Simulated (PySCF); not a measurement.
# C₄H₆FO₃S−: a tour of settings

Aim: see how C₄H₆FO₃S− (`O=S(=O)([O-])[C@@H]1CC[C@@H]1F`) answers to the choice of functional, basis, grid and SCF options.

The runs use PySCF 2.14.0, with density-fitted response routines of our own; the level of theory stands in each step. All values are computed, except where a source is named. Atoms count from 0, in the outputs and in this text.

## 1. The starting structure

15 atoms, charge -1, multiplicity 1; geometry from: GFN2-xTB.

Bonds of the start (Å): O0–S1 1.46, S1–O2 1.46, S1–O3 1.45, S1–C4 1.86, C4–C5 1.52, C5–C6 1.54, C6–C7 1.53, C7–F8 1.38, C7–C4 1.51, C4–H9 1.08, C5–H10 1.09, C5–H11 1.09, C6–H12 1.09, C6–H13 1.09, C7–H14 1.10.

## 2. J couplings: PBE0/pcSseg-0 in chloroform

Job settings and geometry (Å):

```
{"job": {"kind": "j", "xc": "PBE0", "basis": "pcSseg-0", "solvent": "chloroform", "scf": {"aux": "def2-qzvpp-jkfit"}}, "charge": -1, "multiplicity": 1}
O      0.869737    -1.097234    -2.321013
S      1.186253    -0.008819    -1.396977
O      0.478878     1.228191    -1.702597
O      2.610429     0.144466    -1.142170
C      0.454311    -0.653318     0.185139
C     -1.046939    -0.703654    -0.062512
C     -1.152820     0.664440     0.630128
C      0.225387     0.409342     1.238147
F      1.085832     1.480960     1.286160
H      1.010926    -1.550368     0.434523
H     -1.571407    -1.502203     0.467529
H     -1.294445    -0.723476    -1.121234
H     -1.982038     0.834193     1.318033
H     -1.072767     1.461951    -0.104793
H      0.194249     0.023519     2.269726
```

Level: PBE0/pcSseg-0 indirect spin-spin coupling, non-relativistic, IEF-PCM chloroform.

Launch:

```console
OMP_NUM_THREADS=1 python probes_run.py task.json out
```

This one command runs all jobs of the session in turn.

The log of the run:

```text
final grid: 134040 points
cycle   1  E = -877.0012789998  dE =  2.330e+00  |g| = 1.378e+00  |ddm| = 5.281e+00
cycle   2  E = -876.6142093317  dE =  3.871e-01  |g| = 1.990e+00  |ddm| = 7.353e+00
cycle   3  E = -877.3550176282  dE = -7.408e-01  |g| = 1.841e-01  |ddm| = 4.863e+00
cycle   4  E = -877.3630904301  dE = -8.073e-03  |g| = 5.738e-02  |ddm| = 4.382e-01
cycle   5  E = -877.3638630171  dE = -7.726e-04  |g| = 1.157e-02  |ddm| = 9.829e-02
cycle   6  E = -877.3638843468  dE = -2.133e-05  |g| = 4.101e-03  |ddm| = 1.865e-02
cycle   7  E = -877.3638869644  dE = -2.618e-06  |g| = 1.491e-03  |ddm| = 8.551e-03
cycle   8  E = -877.3638873666  dE = -4.021e-07  |g| = 2.883e-04  |ddm| = 2.472e-03
cycle   9  E = -877.3638873804  dE = -1.383e-08  |g| = 6.656e-05  |ddm| = 5.009e-04
cycle  10  E = -877.3638873813  dE = -8.440e-10  |g| = 2.226e-05  |ddm| = 1.336e-04
converged SCF energy = -877.3638873813

Indirect spin-spin couplings (Hz)
  i      j    bonds     total        FC       PSO       DSO        SD
  0 O    8 F    4     -1.098    -1.453    -0.033     0.224     0.165
  0 O    9 H    3      0.148     0.228    -0.022    -0.058         -
  0 O   11 H    4     -0.158     0.090     0.052    -0.300         -
  0 O   14 H    4     -0.442    -0.585    -0.064     0.206         -
  1 S    8 F    3      1.488     1.932    -0.485     0.071    -0.030
  1 S    9 H    2     -1.058    -1.126    -0.028     0.095         -
  1 S   10 H    3      5.753     5.798     0.015    -0.060         -
  1 S   11 H    3      5.555     5.513    -0.103     0.145         -
  1 S   12 H    4     -0.609    -0.559     0.030    -0.081         -
  1 S   13 H    4     -0.529    -0.558    -0.046     0.075         -
  1 S   14 H    3      4.770     4.812     0.026    -0.069         -
  2 O    8 F    4     -4.065    -2.144    -1.550    -0.114    -0.256
  2 O    9 H    3     -0.120    -0.554     0.104     0.330         -
  2 O   10 H    4     -0.254    -0.330    -0.101     0.178         -
  2 O   11 H    4     -0.552    -0.356     0.017    -0.213         -
  2 O   12 H    5     -0.513    -0.558    -0.045     0.089         -
  2 O   13 H    5      1.344     1.609     0.204    -0.470         -
  2 O   14 H    4     -0.562    -0.669    -0.090     0.197         -
  3 O    8 F    4     -2.468    -1.264    -0.885    -0.100    -0.220
  3 O    9 H    3      0.265     0.368    -0.037    -0.067         -
  3 O   10 H    4     -0.333    -0.490    -0.069     0.226         -
  3 O   11 H    4      0.294    -0.095     0.093     0.295         -
  3 O   14 H    4     -0.295    -0.365    -0.049     0.119         -
  4 C    8 F    2     57.717    51.165     3.460     0.165     2.926
  4 C    9 H    1    170.306   167.873     0.920     1.512         -
  4 C   10 H    2     -6.297    -6.615     0.249     0.069         -
  4 C   11 H    2     -8.062    -8.450     0.203     0.185         -
  4 C   12 H    3     10.332    10.594     0.079    -0.341         -
  4 C   13 H    3      1.423     1.452    -0.135     0.105         -
  4 C   14 H    2     -3.658    -3.927     0.142     0.127         -
  5 C    8 F    3     20.872    23.695    -2.782    -0.248     0.207
  5 C    9 H    2     -4.733    -4.906     0.228    -0.055         -
  5 C   10 H    1    147.532   145.163     1.264     1.106         -
  5 C   11 H    1    150.104   147.863     0.995     1.246         -
  5 C   12 H    2     -4.684    -4.878     0.307    -0.114         -
  5 C   13 H    2     -8.799    -9.177     0.276     0.102         -
  5 C   14 H    3      0.630     0.610     0.088    -0.068         -
  6 C    8 F    2     58.848    50.742     4.987     0.065     3.055
  6 C    9 H    3      9.875    10.138     0.138    -0.401         -
  6 C   10 H    2     -6.768    -6.998     0.279    -0.050         -
  6 C   11 H    2     -6.104    -6.383     0.281    -0.002         -
  6 C   12 H    1    146.089   143.725     1.304     1.060         -
  6 C   13 H    1    144.688   142.485     0.955     1.248         -
  6 C   14 H    2     -4.816    -4.906     0.102    -0.012         -
  7 C    8 F    1   -325.390  -373.319    26.846     1.217    19.866
  7 C    9 H    2     -5.553    -5.665     0.026     0.085         -
  7 C   10 H    3      1.043     0.959     0.081     0.003         -
  7 C   11 H    3     13.469    13.690     0.053    -0.274         -
  7 C   12 H    2     -6.218    -6.266     0.029     0.019         -
  7 C   13 H    2    -10.753   -11.160     0.178     0.229         -
  7 C   14 H    1    167.616   165.968     0.185     1.463         -
  8 F    9 H    3      2.446     0.348     2.572    -0.685     0.211
  8 F   10 H    4      0.351     1.506     0.123    -1.411     0.133
  8 F   11 H    4      2.860     3.832     0.482    -1.212    -0.242
  8 F   12 H    3      3.697     1.790     2.644    -0.843     0.107
  8 F   13 H    3     19.878    18.254     1.541     0.844    -0.761
  8 F   14 H    2     66.811    64.151     6.854    -0.185    -4.009
  9 H   10 H    3      5.653     5.462    -0.020     0.211         -
  9 H   11 H    3      0.790     1.352     0.569    -1.131         -
  9 H   12 H    4      1.530     2.412     0.792    -1.674         -
  9 H   13 H    4     -2.002    -0.865     0.865    -2.002         -
  9 H   14 H    3      5.456     5.083    -0.078     0.451         -
 10 H   11 H    2    -12.178   -11.524     0.948    -1.602         -
 10 H   12 H    3      5.871     5.803    -0.045     0.113         -
 10 H   13 H    3      5.144     6.369     0.928    -2.153         -
 11 H   12 H    3      0.950     1.739     0.634    -1.424         -
 11 H   13 H    3      8.686     8.010    -0.338     1.015         -
 11 H   14 H    4     -2.193    -1.183     0.909    -1.918         -
 12 H   13 H    2    -12.004   -11.231     0.960    -1.733         -
 12 H   14 H    3      6.046     5.843    -0.094     0.298         -
 13 H   14 H    3      4.549     5.794     0.944    -2.190         -
```

Run time: 13 s. Hardware: 1 thread of Arm Neoverse V1, shared host; peak memory 0.67 GiB.

The basis is not made for couplings: without tight functions at the nuclei these values are rough.

Beyond four bonds or across contacts, the largest of 1 Hz or more: O2–H13 1.3 Hz.

Couplings of 1 Hz or more over one to four bonds, nine at most for each number (isotopes 13C, 19F, 1H, 17O, 33S):

| pair | bonds | J (Hz) | Fermi contact (Hz) | dihedral (°) |
| --- | --- | --- | --- | --- |
| C7–F8 | 1 | -325.4 | -373.3 | – |
| C4–H9 | 1 | 170.3 | 167.9 | – |
| C7–H14 | 1 | 167.6 | 166.0 | – |
| C5–H11 | 1 | 150.1 | 147.9 | – |
| C5–H10 | 1 | 147.5 | 145.2 | – |
| C6–H12 | 1 | 146.1 | 143.7 | – |
| C6–H13 | 1 | 144.7 | 142.5 | – |
| F8–H14 | 2 | 66.8 | 64.2 | – |
| C6–F8 | 2 | 58.8 | 50.7 | – |
| C4–F8 | 2 | 57.7 | 51.2 | – |
| H10–H11 | 2 | -12.2 | -11.5 | – |
| H12–H13 | 2 | -12.0 | -11.2 | – |
| C7–H13 | 2 | -10.8 | -11.2 | – |
| C5–H13 | 2 | -8.8 | -9.2 | – |
| C4–H11 | 2 | -8.1 | -8.4 | – |
| C6–H10 | 2 | -6.8 | -7.0 | – |
| C5–F8 | 3 | 20.9 | 23.7 | – |
| F8–H13 | 3 | 19.9 | 18.3 | 29 |
| C7–H11 | 3 | 13.5 | 13.7 | – |
| C4–H12 | 3 | 10.3 | 10.6 | – |
| C6–H9 | 3 | 9.9 | 10.1 | – |
| H11–H13 | 3 | 8.7 | 8.0 | -23 |
| H12–H14 | 3 | 6.0 | 5.8 | 23 |
| H10–H12 | 3 | 5.9 | 5.8 | -22 |
| S1–H10 | 3 | 5.8 | 5.8 | 148 |
| O2–F8 | 4 | -4.1 | -2.1 | – |
| F8–H11 | 4 | 2.9 | 3.8 | – |
| O3–F8 | 4 | -2.5 | -1.3 | – |
| H11–H14 | 4 | -2.2 | -1.2 | – |
| H9–H13 | 4 | -2.0 | -0.9 | – |
| H9–H12 | 4 | 1.5 | 2.4 | – |
| O0–F8 | 4 | -1.1 | -1.5 | – |

The spin-dipole term was solved for some atoms only; pairs without it lack that part.

The response was solved for the nuclei of F, H alone, so couplings that need other nuclei can be missing.

Quadrupole couplings from the field gradients of the same density:

| atom | isotope | eQq/h (MHz) | η |
| --- | --- | --- | --- |
| O3 | 17O | -11.9 | 0.01 |
| O0 | 17O | -11.7 | 0.05 |
| O2 | 17O | -11.6 | 0.09 |
| S1 | 33S | -6.941 | 0.12 |

## 3. TDDFT and polarisability: PBE0/def2-SVPD in cyclohexane

Same as in step 2 but for these lines:

```diff
@@ -1,2 +1,2 @@
-{"job": {"kind": "j", "xc": "PBE0", "basis": "pcSseg-0", "solvent": "chloroform", "scf": {"aux": "def2-qzvpp-jkfit"}}, "charge": -1, "multiplicity": 1}
+{"job": {"kind": "uv", "xc": "PBE0", "basis": "def2-SVPD", "solvent": "cyclohexane", "nstates": 3, "ntriplets": 2, "tda": false}, "charge": -1, "multiplicity": 1}
 O      0.869737    -1.097234    -2.321013
```

Level: TDDFT PBE0/def2-SVPD, vertical, IEF-PCM cyclohexane (non-equilibrium linear response), core orbitals frozen in the response.

The log of the run:

```text
coarse grid: 14032 points
cycle   1  E = -878.2588291993  dE =  2.041e+00  |g| = 1.276e+00  |ddm| = 6.483e+00
cycle   2  E = -877.7673231664  dE =  4.915e-01  |g| = 2.073e+00  |ddm| = 3.895e+00
cycle   3  E = -878.5604456570  dE = -7.931e-01  |g| = 1.709e-01  |ddm| = 2.720e+00
cycle   4  E = -878.5667190028  dE = -6.273e-03  |g| = 6.410e-02  |ddm| = 5.421e-01
cycle   5  E = -878.5676969696  dE = -9.780e-04  |g| = 1.090e-02  |ddm| = 1.879e-01
cycle   6  E = -878.5677170636  dE = -2.009e-05  |g| = 5.430e-03  |ddm| = 2.860e-02
cycle   7  E = -878.5677221678  dE = -5.104e-06  |g| = 1.463e-03  |ddm| = 6.962e-03
final grid: 134040 points
cycle   8  E = -878.6883438050  dE = -3.972e-05  |g| = 1.221e-02  |ddm| = 1.655e-01
cycle   9  E = -878.6883009849  dE =  4.282e-05  |g| = 1.891e-02  |ddm| = 5.368e-02
cycle  10  E = -878.6883760473  dE = -7.506e-05  |g| = 1.666e-03  |ddm| = 3.382e-02
cycle  11  E = -878.6883766018  dE = -5.545e-07  |g| = 3.374e-04  |ddm| = 2.949e-03
cycle  12  E = -878.6883766194  dE = -1.757e-08  |g| = 1.864e-04  |ddm| = 1.141e-03
cycle  13  E = -878.6883766258  dE = -6.448e-09  |g| = 3.835e-05  |ddm| = 2.696e-04
cycle  14  E = -878.6883766261  dE = -2.515e-10  |g| = 1.483e-05  |ddm| = 9.967e-05
converged SCF energy = -878.6883766261

Static polarisability (au): isotropic 89.498, principal 82.126 87.176 99.193

Singlet excitations
state   eV       nm        f      main configurations
  1   6.2228    199.2   0.00013   H->L 0.95
  2   6.4461    192.3   0.00077   H->L+1 0.81, H->L+3 0.10
  3   6.7408    183.9   0.02215   H-1->L 0.96

Triplet excitations (Tamm-Dancoff, eV): 6.2054 6.3437
```

Wall time 44 s (1 thread of Arm Neoverse V1, shared host); peak memory 1.1 GiB.

Frontier orbitals and where they lie:

| orbital | eV | atoms |
| --- | --- | --- |
| HOMO−3 | -5.99 | O3 40 %, O2 27 %, O0 12 % |
| HOMO−2 | -5.96 | O0 50 %, O2 24 %, S1 7 % |
| HOMO−1 | -5.52 | O3 24 %, C4 20 %, O2 15 % |
| HOMO | -4.86 | O0 36 %, O3 33 %, O2 31 % |
| LUMO | 2.21 | H14 16 %, C7 14 %, H12 11 % |
| LUMO+1 | 2.63 | S1 24 %, C5 10 %, H11 10 % |
| LUMO+2 | 2.89 | S1 32 %, H12 13 %, C6 10 % |

With each of the 3 states as a Gaussian band of 0.4 eV half-width at 1/e, the curve within the window shown has maxima at 184 nm (ε 920) L/(mol cm). Beyond the last state computed it falls off for lack of states. The curve at chosen wavelengths:

```csv
nm,ε (L/mol/cm)
176,515
178,667
180,798
181,848
183,908
185,909
187,854
188,810
190,698
192,572
194,447
195,388
197,285
199,201
201,138
202,113
204,74
206,47
208,30
209,24
211,15
213,9
215,5
216,4
218,3
220,2
```

Ground-state properties from the same run:

| property | computed |
| --- | --- |
| polarisability (Å³) | 13.26 |
| HOMO–LUMO gap (eV) | 7.07 |
| −ε(HOMO) (eV) | 4.86 |

## 4. Indirect couplings: PBE0/ANO-RCC-VDZP

Same as in step 3 but for these lines:

```diff
@@ -1,2 +1,2 @@
-{"job": {"kind": "uv", "xc": "PBE0", "basis": "def2-SVPD", "solvent": "cyclohexane", "nstates": 3, "ntriplets": 2, "tda": false}, "charge": -1, "multiplicity": 1}
+{"job": {"kind": "j", "xc": "PBE0", "basis": "ANO-RCC-VDZP"}, "charge": -1, "multiplicity": 1}
 O      0.869737    -1.097234    -2.321013
```

With the program's defaults for keys left out, this is: PBE0/ANO-RCC-VDZP indirect spin-spin coupling, non-relativistic, gas phase.

The log of the run:

```text
coarse grid: 14032 points
cycle   1  E = -878.6704370741  dE =  2.188e+00  |g| = 1.301e+00  |ddm| = 5.726e+00
cycle   2  E = -878.0687103366  dE =  6.017e-01  |g| = 2.219e+00  |ddm| = 2.873e+00
cycle   3  E = -878.9975228711  dE = -9.288e-01  |g| = 1.979e-01  |ddm| = 1.956e+00
cycle   4  E = -879.0062941013  dE = -8.771e-03  |g| = 6.568e-02  |ddm| = 3.050e-01
cycle   5  E = -879.0072945114  dE = -1.000e-03  |g| = 1.284e-02  |ddm| = 7.370e-02
cycle   6  E = -879.0073274089  dE = -3.290e-05  |g| = 5.629e-03  |ddm| = 1.831e-02
cycle   7  E = -879.0073332200  dE = -5.811e-06  |g| = 1.892e-03  |ddm| = 5.797e-03
final grid: 134040 points
cycle   8  E = -879.0073448625  dE = -3.382e-05  |g| = 1.131e-02  |ddm| = 4.482e-02
cycle   9  E = -879.0073040007  dE =  4.086e-05  |g| = 1.794e-02  |ddm| = 2.863e-02
cycle  10  E = -879.0073737377  dE = -6.974e-05  |g| = 1.926e-03  |ddm| = 1.766e-02
cycle  11  E = -879.0073744957  dE = -7.581e-07  |g| = 3.988e-04  |ddm| = 2.090e-03
cycle  12  E = -879.0073745219  dE = -2.618e-08  |g| = 2.037e-04  |ddm| = 5.228e-04
cycle  13  E = -879.0073745298  dE = -7.923e-09  |g| = 4.188e-05  |ddm| = 1.947e-04
cycle  14  E = -879.0073745302  dE = -3.117e-10  |g| = 1.425e-05  |ddm| = 4.474e-05
converged SCF energy = -879.0073745302

Indirect spin-spin couplings (Hz)
  i      j    bonds     total        FC       PSO       DSO        SD
  0 O    8 F    4     -0.912    -1.133    -0.180     0.237     0.163
  0 O    9 H    3      0.123     0.203    -0.035    -0.045         -
  0 O   11 H    4     -0.300    -0.046     0.048    -0.302         -
  0 O   14 H    4     -0.540    -0.604    -0.152     0.216         -
  1 S    8 F    3      3.286     3.595    -0.326     0.070    -0.052
  1 S    9 H    2     -3.061    -3.051    -0.104     0.094         -
  1 S   10 H    3      6.280     6.306     0.036    -0.062         -
  1 S   11 H    3      6.145     6.123    -0.125     0.146         -
  1 S   12 H    4     -0.600    -0.575     0.057    -0.082         -
  1 S   13 H    4     -0.476    -0.476    -0.076     0.076         -
  1 S   14 H    3      5.511     5.537     0.045    -0.071         -
  2 O    8 F    4     -3.669    -2.332    -1.057    -0.112    -0.168
  2 O    9 H    3     -1.146    -1.396    -0.099     0.350         -
  2 O   10 H    4     -0.217    -0.225    -0.179     0.186         -
  2 O   11 H    4     -0.403    -0.228     0.034    -0.209         -
  2 O   12 H    5     -0.869    -0.832    -0.128     0.091         -
  2 O   13 H    5      0.624     0.808     0.310    -0.494         -
  2 O   14 H    4     -0.603    -0.622    -0.186     0.205         -
  3 O    8 F    4     -2.814    -2.021    -0.596    -0.098    -0.099
  3 O    9 H    3      0.171     0.249    -0.024    -0.054         -
  3 O   10 H    4     -0.454    -0.537    -0.153     0.236         -
  3 O   14 H    4     -0.313    -0.336    -0.103     0.126         -
  4 C    8 F    2     29.350    23.549     3.123     0.135     2.543
  4 C    9 H    1    136.848   135.067     0.338     1.443         -
  4 C   10 H    2     -3.640    -3.927     0.239     0.047         -
  4 C   11 H    2     -6.013    -6.362     0.181     0.168         -
  4 C   12 H    3     10.484    10.636     0.207    -0.360         -
  4 C   13 H    3      1.477     1.470    -0.087     0.095         -
  4 C   14 H    2     -0.848    -0.978     0.030     0.100         -
  5 C    8 F    3     15.284    18.348    -2.825    -0.273     0.033
  5 C    9 H    2     -0.248    -0.404     0.233    -0.077         -
  5 C   10 H    1    101.334    99.308     0.982     1.044         -
  5 C   11 H    1    120.821   119.294     0.370     1.157         -
  5 C   12 H    2     -1.111    -1.311     0.338    -0.137         -
  5 C   13 H    2     -6.793    -7.122     0.249     0.080         -
  5 C   14 H    3      0.116     0.093     0.109    -0.086         -
  6 C    8 F    2     30.706    25.561     2.861     0.030     2.254
  6 C    9 H    3     10.899    11.064     0.256    -0.421         -
  6 C   10 H    2     -3.982    -4.197     0.289    -0.074         -
  6 C   11 H    2     -2.856    -3.096     0.266    -0.026         -
  6 C   12 H    1    106.917   104.956     0.955     1.006         -
  6 C   13 H    1    109.190   107.695     0.339     1.156         -
  6 C   14 H    2     -1.530    -1.535     0.044    -0.039         -
  7 C    8 F    1   -135.744  -167.091    13.510     1.080    16.757
  7 C    9 H    2      0.041    -0.042     0.020     0.063         -
  7 C   10 H    3      0.722     0.605     0.131    -0.014         -
  7 C   11 H    3     14.780    14.921     0.152    -0.294         -
  7 C   12 H    2     -2.321    -2.388     0.072    -0.005         -
  7 C   13 H    2     -9.529    -9.798     0.063     0.206         -
  7 C   14 H    1    126.601   125.468    -0.273     1.406         -
  8 F    9 H    3      3.482     2.075     2.041    -0.775     0.140
  8 F   10 H    4     -0.351     1.128    -0.071    -1.489     0.082
  8 F   11 H    4      6.733     7.715     0.538    -1.273    -0.248
  8 F   12 H    3      4.176     2.951     2.081    -0.944     0.088
  8 F   13 H    3     26.950    25.663     1.330     0.775    -0.819
  8 F   14 H    2     76.611    72.250     8.308    -0.470    -3.478
  9 H   10 H    3      8.224     7.941     0.134     0.149         -
  9 H   11 H    3      2.124     2.290     1.032    -1.198         -
  9 H   12 H    4      4.235     4.637     1.325    -1.728         -
  9 H   13 H    4     -1.815    -1.234     1.475    -2.057         -
  9 H   14 H    3      7.331     6.980    -0.029     0.380         -
 10 H   11 H    2    -16.671   -16.609     1.771    -1.833         -
 10 H   12 H    3      8.254     8.055     0.146     0.053         -
 10 H   13 H    3      8.984     9.496     1.733    -2.245         -
 11 H   12 H    3      2.286     2.571     1.223    -1.508         -
 11 H   13 H    3     12.323    11.784    -0.428     0.967         -
 11 H   14 H    4     -2.307    -1.818     1.495    -1.985         -
 12 H   13 H    2    -16.838   -16.688     1.822    -1.972         -
 12 H   14 H    3      8.019     7.788    -0.002     0.233         -
 13 H   14 H    3      7.638     8.229     1.696    -2.286         -
```

It took 34 s on 1 thread of Arm Neoverse V1, shared host; peak memory 0.86 GiB.

The basis is not made for couplings: without tight functions at the nuclei these values are rough.

This run: J(C4,H9) 136.8 Hz, J(C7,F8) -135.7 Hz, J(C7,H14) 126.6 Hz.

(Continued in part 2 of 2.)
